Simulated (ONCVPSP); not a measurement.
**An ONCV potential for titanium, from input to tests**

Aim: build the potential from the settings below, then test how well it stands in for the atom: other configurations, scattering, ghost states and the plane-wave cutoff that it needs.

Program: ONCVPSP 4.0.1.1 (patched build). Reference atom: PBE, scalar-relativistic, spherical and spin-unpolarised. All values are calculated.

### 1 The atom and the settings

Typed settings, in words:

| Quantity | Value |
| --- | --- |
| element | titanium (Ti, Z = 22) |
| type | optimised norm-conserving Vanderbilt (ONCV) |
| frozen core | [Ar] |
| valence charge | 4 |
| reference configuration | 3d2 4s1 (charge +1) |
| partial waves | 4s: rc 2.55 bohr, ncon 4, nbas 8, qcut 2.2 1/bohr, 2 projectors, debl 2.3 Ha; p scattering state at 0.03 Ha: rc 2.25 bohr, ncon 4, nbas 8, qcut 3.2 1/bohr, 2 projectors, debl 1.1 Ha; 3d: rc 1.25 bohr, ncon 5, nbas 8, qcut 8.9 1/bohr, local |
| local potential | the d channel |
| core correction | Teter function, fcfact 3.5, rcfact 1.15 |

The outer shells as boxes (Hund's rule for the drawing; the calculation is spin-unpolarised):

```
[Ar] core
3d [↑ ][↑ ][  ][  ][  ]
4s [↑ ]
```

### 2 Generation

The input, Ti.dat:

```
# ATOM AND REFERENCE CONFIGURATION
# atsym  z   nc   nv     iexc    psfile
  Ti 22.00    5    2        4      upf
#
#   n    l    f
    1    0    2.00
    2    0    2.00
    2    1    6.00
    3    0    2.00
    3    1    6.00
    3    2    2.00
    4    0    1.00
#
# PSEUDOPOTENTIAL AND OPTIMIZATION
# lmax
    2
#
#   l,   rc,      ep,       ncon, nbas, qcut
    0    2.55    0.00    4    8    2.20
    1    2.25    0.03    4    8    3.20
    2    1.25    0.00    5    8    8.90
#
# LOCAL POTENTIAL
# lloc, lpopt,  rc(5),   dvloc0
    2    5    1.25    0.00
#
# VANDERBILT-KLEINMAN-BYLANDER PROJECTORs
# l, nproj, debl
    0    2    2.30
    1    2    1.10
    2    0    1.20
#
# MODEL CORE CHARGE
# icmod, fcfact, rcfact
    3    3.50    1.15
#
# LOG DERIVATIVE ANALYSIS
# epsh1, epsh2, depsh
   -2.00    5.00    0.02
#
# OUTPUT GRID
# rlmax, drl
    6.00    0.01
#
# TEST CONFIGURATIONS
# ncnf
    4
# nvcnf
#   n    l    f
    2
    3    2    2.00
    4    0    2.00
#
    2
    3    2    2.00
    4    0    0.00
#
    2
    3    2    1.00
    4    0    0.00
#
    3
    3    2    1.00
    4    0    2.00
    4    1    1.00
#
```

Run with:

```
oncvpsp.x < Ti.dat > Ti.out
```

The output, Ti.out (without the consistency checks and plot data):

```text
ONCVPSP  (Optimized Norm-Conservinng Vanderbilt PSeudopotential)
scalar-relativistic version 4.0.1.1, modified

#   n    l    f        energy (Ha)
    1    0    2.00    -1.7919978E+02
    2    0    2.00    -1.9998229E+01
    2    1    6.00    -1.6592863E+01
    3    0    2.00    -2.5694540E+00
    3    1    6.00    -1.6960543E+00
    3    2    2.00    -4.1776036E-01
    4    0    1.00    -3.8038938E-01

Reference configufation results
  iterations    24
  all-electron total energy (Ha)   -8.53294436D+02

Begin loop to  construct optimized pseudo wave functions
and semi-local pseudopoentials for all angular momenta

   Wellstate for l =  0  n =  6
     eigenvalue =   1.9196
     asymptotic potential =   2.4196
     half-point radius =  4.1801

Calculating optimized projector #   1

 for l=   0

    Fraction of norm inside rc  0.301760
    Optimizing pswf for qcut=   2.20 a_B^-1,  ecut=   2.42 Ha
    Residual kinetic energy error=  2.39D-03 Ha

    Energy error per electron        Cutoff
         Ha          eV             Ha
         0.01000     0.27211        1.65
         0.00100     0.02721        3.04
         0.00010     0.00272       18.04
         0.00001     0.00027       25.13

Calculating optimized projector #   2

 for l=   0

    Fraction of norm inside rc  0.145862
    Optimizing pswf for qcut=   2.20 a_B^-1,  ecut=   2.42 Ha
    Residual kinetic energy error=  2.13D-01 Ha

    Energy error per electron        Cutoff
         Ha          eV             Ha
         0.01000     0.27211        7.47
         0.00100     0.02721       20.45
         0.00010     0.00272       31.31
         0.00001     0.00027       35.25

WARNING wellstate: moderately localized bound state found for n= 4 l=  1
WARNING scattering state with energy  0.05000000
WARNING will be used for the first projector

   Wellstate for l =  1  n =  5
     eigenvalue =   0.0500
     asymptotic potential =   0.5500
     half-point radius =  9.9318

   Wellstate for l =  1  n =  5
     eigenvalue =   1.1500
     asymptotic potential =   1.6500
     half-point radius =  3.6582

Calculating optimized projector #   1

 for l=   1

    Fraction of norm inside rc  0.071928
    Optimizing pswf for qcut=   3.20 a_B^-1,  ecut=   5.12 Ha
    Residual kinetic energy error=  1.27D-03 Ha

    Energy error per electron        Cutoff
         Ha          eV             Ha
         0.01000     0.27211        0.90
         0.00100     0.02721        6.75
         0.00010     0.00272       37.27
         0.00001     0.00027       44.60

Calculating optimized projector #   2

 for l=   1

    Fraction of norm inside rc  0.239030
    Optimizing pswf for qcut=   3.20 a_B^-1,  ecut=   5.12 Ha
    Residual kinetic energy error=  6.75D-02 Ha

    Energy error per electron        Cutoff
         Ha          eV             Ha
         0.01000     0.27211        9.46
         0.00100     0.02721       45.61
         0.00010     0.00272       55.11
         0.00001     0.00027       72.93

Calculating optimized projector #   1

 for l=   2

    Fraction of norm inside rc  0.458450
    Optimizing pswf for qcut=   8.89 a_B^-1,  ecut=  39.55 Ha
    Residual kinetic energy error=  6.79D-03 Ha

    Energy error per electron        Cutoff
         Ha          eV             Ha
         0.01000     0.27211       37.60
         0.00100     0.02721      109.96
         0.00010     0.00272      139.74
         0.00001     0.00027      155.84

Construct Vanderbilt / Kleinmman-Bylander projectors

B matrix Hermiticity error, ll=   0
   1   2   -7.8312E-05

  Orthonormal projector coefficients  1.0048E+01  8.9566E-01

B matrix Hermiticity error, ll=   1
   1   2   -3.0468E-05

  Orthonormal projector coefficients  7.0426E+01  2.4989E+00

Model core correction analysis
  based on d2Exc/dn_idn_j

d2excae - all-electron derivatives

   -2.443197D-02   -1.259953D-02
   -1.259365D-02   -4.304533D-02

d2excps - pseudofunction derivatives with no core correction

   -7.587871D-02   -1.671493D-02
   -1.668809D-02   -5.051603D-02

rms 2nd derivative error    2.615473E-02

rmatch, rhocmatch    1.9976    0.2072

Teter function model core charge with specified parameters

d2excps - pseudofunction derivatives with core correction

   -6.359790D-02   -1.568927D-02
   -1.566846D-02   -4.910453D-02

rms 2nd derivative error    1.993543E-02

Pseudoatom total energy   -3.081078

Diagnostic tests using Vanderbilt-Kleinman-Bylander pseudopotentials
  1 or more projectors used as specified by nproj input data

   l    rcore       rmatch      e in        delta e   norm test  slope test

   0   2.5528297   2.6303391  -0.3803894  -0.0000003   1.0000119   0.9999965
   0   2.5528297   2.6303391   1.9196106   0.0000161   1.0002204   1.0002204

   1   2.2514601   2.3198193   0.0500000   0.0000043   1.0001305   1.0001305
run_diag: lschvkbbe ERROR   2   2   1  60  1.15000000E+00  9.85000004E-01
   1   2.2514601   2.3198193   1.1500000  -0.1650000   0.0418968   0.0584998

   2   1.2527434   1.2907794  -0.4177604   0.0000054   1.0000050   0.9999901

 Testing for bound ghosts
   n   l    E NL Schr. Eq   E Basis Diag.   E Cutoff

       0                       -5.734848     39.93  WARNING - GHOST(-)
   1   0       -0.380390       -0.378134     39.93

       1                       -1.087594     59.14  WARNING - GHOST(-)
   2   1       -0.242450       -0.219351     59.14

 Testing for highly-localized positive-energy ghosts
       l    <radius>/rc     E Basis Diag.   E Cutoff

       0        0.496053        2.625059     39.93  WARNING - GHOST(+)

       1        0.472924       79.693558     59.14  WARNING - GHOST(+)

Test configuration 0

   n   l     f        eae           eps        diff
   1   0  2.0000 -179.19977875
   2   0  2.0000  -19.99822907
   2   1  6.0000  -16.59286259
   3   0  2.0000   -2.56945398
   3   1  6.0000   -1.69605428
   3   2  2.0000   -0.41776036   -0.41775500    5.36D-06
   4   0  1.0000   -0.38038938   -0.38038972   -3.31D-07

    Total energies and differences
      AE_ref= -8.53294436D+02  AE_tst= -8.53294436D+02  dif=  0.00D+00
      PS_ref= -3.08107783D+00  PS_tst= -3.08107783D+00  dif=  8.88D-16
      PSP excitation error= -8.88D-16

Test configuration 1

   n   l     f        eae           eps        diff
   1   0  2.0000 -178.92814636
   2   0  2.0000  -19.73206107
   2   1  6.0000  -16.32622220
   3   0  2.0000   -2.30174004
   3   1  6.0000   -1.42810959
   3   2  2.0000   -0.15651097   -0.15760058   -1.09D-03
   4   0  2.0000   -0.16415853   -0.16488827   -7.30D-04

    Total energies and differences
      AE_ref= -8.53294436D+02  AE_tst= -8.53564434D+02  dif= -2.70D-01
      PS_ref= -3.08107783D+00  PS_tst= -3.35177501D+00  dif= -2.71D-01
      PSP excitation error=  6.99D-04

Test configuration 2

   n   l     f        eae           eps        diff
   1   0  2.0000 -179.52514372
   2   0  2.0000  -20.31618171
   2   1  6.0000  -16.91144416
   3   0  2.0000   -2.88664728
   3   1  6.0000   -2.01257144
   3   2  2.0000   -0.72322626   -0.71715537    6.07D-03

    Total energies and differences
      AE_ref= -8.53294436D+02  AE_tst= -8.52795674D+02  dif=  4.99D-01
      PS_ref= -3.08107783D+00  PS_tst= -2.58616975D+00  dif=  4.95D-01
      PSP excitation error=  3.85D-03

Test configuration 3

   n   l     f        eae           eps        diff
   1   0  2.0000 -180.15988853
   2   0  2.0000  -20.98142276
   2   1  6.0000  -17.57409133
   3   0  2.0000   -3.49278910
   3   1  6.0000   -2.60632768
   3   2  1.0000   -1.27486526   -1.28377471   -8.91D-03

    Total energies and differences
      AE_ref= -8.53294436D+02  AE_tst= -8.51805360D+02  dif=  1.49D+00
      PS_ref= -3.08107783D+00  PS_tst= -1.59465549D+00  dif=  1.49D+00
      PSP excitation error=  2.65D-03

Test configuration 4

   n   l     f        eae           eps        diff
   1   0  2.0000 -179.16761160
   2   0  2.0000  -20.00393241
   2   1  6.0000  -16.59515373
   3   0  2.0000   -2.53469065
   3   1  6.0000   -1.65169989
   3   2  1.0000   -0.34256696   -0.35744608   -1.49D-02
   4   0  2.0000   -0.22865139   -0.22944859   -7.97D-04
   4   1  1.0000   -0.09427609   -0.09379574    4.80D-04

    Total energies and differences
      AE_ref= -8.53294436D+02  AE_tst= -8.53392735D+02  dif= -9.83D-02
      PS_ref= -3.08107783D+00  PS_tst= -3.17250475D+00  dif= -9.14D-02
      PSP excitation error= -6.87D-03
```

It took 4.4 s on 1 thread of Neoverse-N1, shared host.

The projector energies used in the p channel were 0.050, 1.150 Ha; the program set a typed value aside.

Partial waves on a coarse radial grid (AE all-electron, PS pseudo):

```csv
r (bohr),4s AE,4s PS
0.128,0.0854,0.0117
0.255,0.1634,0.0235
0.382,0.0110,0.0365
0.510,-0.1632,0.0520
0.638,-0.2686,0.0717
0.765,-0.2934,0.0962
0.893,-0.2549,0.1260
1.020,-0.1760,0.1598
1.148,-0.0752,0.1970
1.275,0.0321,0.2365
1.402,0.1374,0.2785
1.530,0.2360,0.3240
1.658,0.3239,0.3725
1.785,0.3993,0.4224
1.912,0.4627,0.4716
2.040,0.5147,0.5172
2.168,0.5555,0.5559
2.295,0.5860,0.5860
2.422,0.6075,0.6075
2.550,0.6212,0.6211
2.678,0.6277,0.6277
2.805,0.6280,0.6280
2.932,0.6231,0.6231
3.060,0.6136,0.6136
3.188,0.6004,0.6004
3.315,0.5841,0.5841
```

Densities times 4π (e/bohr³); a dash where the program caps the true core:

```csv
r (bohr),pseudo valence,true core,model core
0.128,0.04324,–,0.7182
0.382,1.171,–,0.6644
0.638,2.548,–,0.5673
0.893,1.658,11.31,0.4466
1.148,0.9356,5.322,0.3226
1.402,0.556,2.136,0.2131
1.658,0.3437,0.7961,0.1268
1.912,0.2301,0.2914,0.06768
2.168,0.1646,0.1051,0.03148
2.422,0.1217,0.03828,0.01252
2.678,0.09026,0.0139,0.003972
2.932,0.06668,0.005116,0.0009121
3.188,0.04861,0.001877,0.0001042
```

### 3 The configuration tests of the same run

Energies count from the reference configuration 3d2 4s1; the error is all-electron less pseudo.

```csv
valence configuration,charge,ΔE all-electron (eV),error AE − PS (meV)
3d2 4s2,0,-7.347,+19
3d2 4s0,+2,13.572,+105
3d1 4s0,+3,40.520,+72
3d1 4s2 4p1,0,-2.675,-187
```

### 4 Scattering by logarithmic derivatives

Taken from the files of the generation run. The phase is arctan(r·R′/R) of the radial function R, unwrapped, with energies in Ha. A pole is an energy at which the radial function vanishes at the test radius. The pseudo phase is shifted by a multiple of π to meet the all-electron one at the reference energy. Levels narrower than the energy grid can be missing from the poles. The last column is the largest difference on the grid between −0.5 and +0.5 Ha.

| channel | radius (bohr) | reference (Ha) | poles AE | poles PS | window around the reference with phases within 0.05 rad (Ha) | largest difference near zero (rad) |
| --- | --- | --- | --- | --- | --- | --- |
| s | 2.58 | -0.38 | 0.96 | 0.94, 2.61 | below 2.3 | 0.003 |
| p | 2.28 | 0.05 | -1.61, 2.29 | -1.04, 2.33 | -0.7 to 3.5 | 0.011 |
| d | 1.27 | -0.42 | 1.54 | 1.68 | below 2.7 | 0.005 |

Phases (rad) along the scan:

```csv
E (Ha),p AE,p PS,d AE,d PS
-1.98,0.953,1.228,0.602,0.619
-1.62,-1.561,1.143,0.328,0.346
-1.26,-1.839,0.779,-0.064,-0.051
-0.90,-1.985,-1.865,-0.503,-0.498
-0.54,-2.201,-2.177,-0.859,-0.859
-0.18,-2.681,-2.677,-1.100,-1.099
0.18,-3.593,-3.592,-1.261,-1.258
0.54,-4.178,-4.177,-1.374,-1.367
0.90,-4.420,-4.420,-1.458,-1.448
1.26,-4.542,-4.542,-1.526,-1.511
1.62,-4.618,-4.617,-1.584,-1.563
1.98,-4.673,-4.671,-1.636,-1.608
2.34,-4.719,-4.713,-1.686,-1.649
2.70,-4.761,-4.750,-1.737,-1.688
3.06,-4.807,-4.785,-1.793,-1.727
3.42,-4.863,-4.822,-1.858,-1.767
3.78,-4.947,-4.864,-1.937,-1.811
4.14,-5.110,-4.916,-2.042,-1.860
4.50,-5.578,-4.988,-2.190,-1.918
4.86,-6.823,-5.103,-2.413,-1.989
```

### 5 Plane-wave cutoff and ghosts

From the same output: the cutoffs (Ha) at which the residual kinetic energy of the hardest occupied pseudo-wave falls to 1 and 0.1 mHa per electron are 110 Ha and 140 Ha.

The program's own ghost test: GHOST(-) flagged for s at -156.1 eV, p at -29.6 eV; GHOST(+) flagged for s at 71.4 eV, p at 2168.6 eV.

Cutoff (Ha) at which the first wave of each channel reaches a given error (Ha per electron):

```csv
error,s,p,d
1.0e-02,1.6,0.9,37.6
3.2e-03,2.3,1.5,56.0
1.0e-03,3.0,6.8,110.0
3.2e-04,7.2,29.6,128.0
1.0e-04,18.0,37.3,139.7
3.2e-05,22.7,40.9,148.5
1.0e-05,25.1,44.6,155.8
```

### 6 Summary of results

| quantity | value |
| --- | --- |
| cutoffs for 1 and 0.1 mHa per electron, occupied waves | 110 Ha and 140 Ha |
| bound ghosts | s at -156.05 eV, p at -29.59 eV |
| GHOST(+) flags | s at 71 eV (1 near or above the test basis's cutoff) |
| largest test error (AE − PS) | -187 meV, for 3d1 4s2 4p1 |
| largest phase difference near zero energy, channels read | 0.011 rad |
| rms error of d²Exc/dn², without and with the model core | 26.15 and 19.94 mHa |
| projector energies reset by the program | p: 0.050, 1.150 Ha |

In words: It has a bound ghost (s, p), a state that the atom doesn't have, and that rules the file out. The worst unpolarised test, 3d1 4s2 4p1, is off by 187 meV on 2.7 eV; by total energies transferability rates as poor. It counts as very hard, with 110 Ha needed at the looser tolerance. At the looser tolerance the 3d wave is the slowest; 4s needs 3 Ha. Near zero energy the phases of the channels with partial waves agree within 0.011 rad. The program also flags highly localised states, GHOST(+) (s). All of this concerns the isolated atom, not yet a solid.
